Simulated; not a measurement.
**SnHCl₃ (built from SMILES [Cl][SnH]([Cl])[Cl]): search for a transition state**

Is there a first-order saddle for this 1,1-elimination, which should form Cl2–H3 and break Sn1–Cl2, Sn1–H3, and which two structures does it connect?

Program: an electronic-structure code, Gaussian basis. Level of theory: PBE0-D4, def2-SVP first, then def2-TZVP. These are calculated values, not measurements.

143 further runs of the same task are left out: 143 set aside as unsound or not needed.

### 1 The starting structure

The guess: 5 atoms, charge 0, spin multiplicity 1.

Atoms are counted from 1 here; the program's logs count them from 0.

Bond lengths: Sn1–Cl2 2.631 Å, Sn1–Cl4 2.631 Å, Sn1–Cl5 2.369 Å, Cl2–H3 1.584 Å, H3–Cl4 1.583 Å. Angles: Cl2–Sn1–Cl4 70.6°, Cl2–Sn1–Cl5 98.7°, Cl4–Sn1–Cl5 98.7°, Sn1–Cl2–H3 70.8°, Cl2–H3–Cl4 147.7°, Sn1–Cl4–H3 70.9°.

Geometry (Å):

```
Sn    0.4051    1.2725    0.3036
Cl    1.1586   -0.7975   -1.1357
H    -0.4234   -0.7529   -1.0771
Cl   -1.7222   -0.0206   -0.5462
Cl    0.5818    0.2985    2.4554
```

Distances that are to change: Cl2–H3 1.58 Å, Sn1–Cl2 2.63 Å, Sn1–H3 2.59 Å.

### 2 Relaxing the guess with the reacting distances held

Contents of hold/in.yaml:

```yaml
crystal:
  periodic: [false, false, false]
  atoms:
    - {symbol: Sn, position_ang: [0.405100, 1.272500, 0.303600]}
    - {symbol: Cl, position_ang: [1.158600, -0.797500, -1.135700]}
    - {symbol: H, position_ang: [-0.423400, -0.752900, -1.077100]}
    - {symbol: Cl, position_ang: [-1.722200, -0.020600, -0.546200]}
    - {symbol: Cl, position_ang: [0.581800, 0.298500, 2.455400]}
basis:
  gaussian: {orbitals: def2-SVP}
hamiltonian: {xc: pbe0, dispersion: d4}
relax: {f_tol: 0.04, max_steps: 150, escape_saddle: false, constraints: [{distance: [1, 2]}, {distance: [0, 1]}, {distance: [0, 2]}]}
```

Started as:

```console
dft run in.yaml --threads 4 --pin off --events-out ev --progress --plain --max-ram 9574MiB
```

The runs that follow: Force constants to start from; Saddle search in the small basis; Saddle search in triple zeta; Vibrations at the point found; Relaxing after a step of 0.30 Å one way along the mode; Relaxing after a step of 0.30 Å the other way along the mode.

**Question.** What will these runs give? Wanted: imaginary mode; barrier from the start side; barrier from the end side; energy of the step; pairs that change; zero-point energy at the saddle.

The runs gave:

| quantity | value |
| --- | --- |
| imaginary mode | 305i cm⁻¹ |
| barrier from the start side | 12.1 kJ/mol |
| barrier from the end side | 12.1 kJ/mol |
| energy of the step | 0.0 kJ/mol |
| pairs that change | Sn1–Cl4 formed, Cl2–H3 formed, Sn1–Cl2 broken, H3–Cl4 broken |
| zero-point energy at the saddle | 0.216 eV |

**Reading.** One imaginary mode, 305i cm⁻¹, makes this a first-order saddle. The two relaxations don't end on the planned structures: the search found another step. At PBE0-D4/def2-TZVP the electronic barrier is 12.1 kJ/mol, about 5 kT at 298 K, and the step runs 0.0 kJ/mol downhill. A step off the saddle overshot and began above it in energy, so the link to its end is likely but not proven. The ends are the nearest minima, not always the lowest complexes.

Time and hardware: 151 of the runs behind this (inputs of 2 to 5 atoms) took 0.15 to 73 s of wall time each (median 2.2 s), on 4 threads of Arm Neoverse V1. Among them: PBE0-D4/def2-SVP (5 runs, 5 atoms), 1.1 to 27 s each; PBE0-D4/def2-TZVP relaxation (4 runs, 2 to 3 atoms), 0.7 to 5.5 s each; PBE0-D4/def2-TZVP vibrational analysis (7 runs, 2 to 5 atoms), 1.2 to 73 s each; PBE0-D4/def2-TZVP (2 runs, 5 atoms), 33 to 35 s each. The times give a sense of scale, and aren't a controlled comparison. The hosts were shared, so the times are rough. The program was a development build.
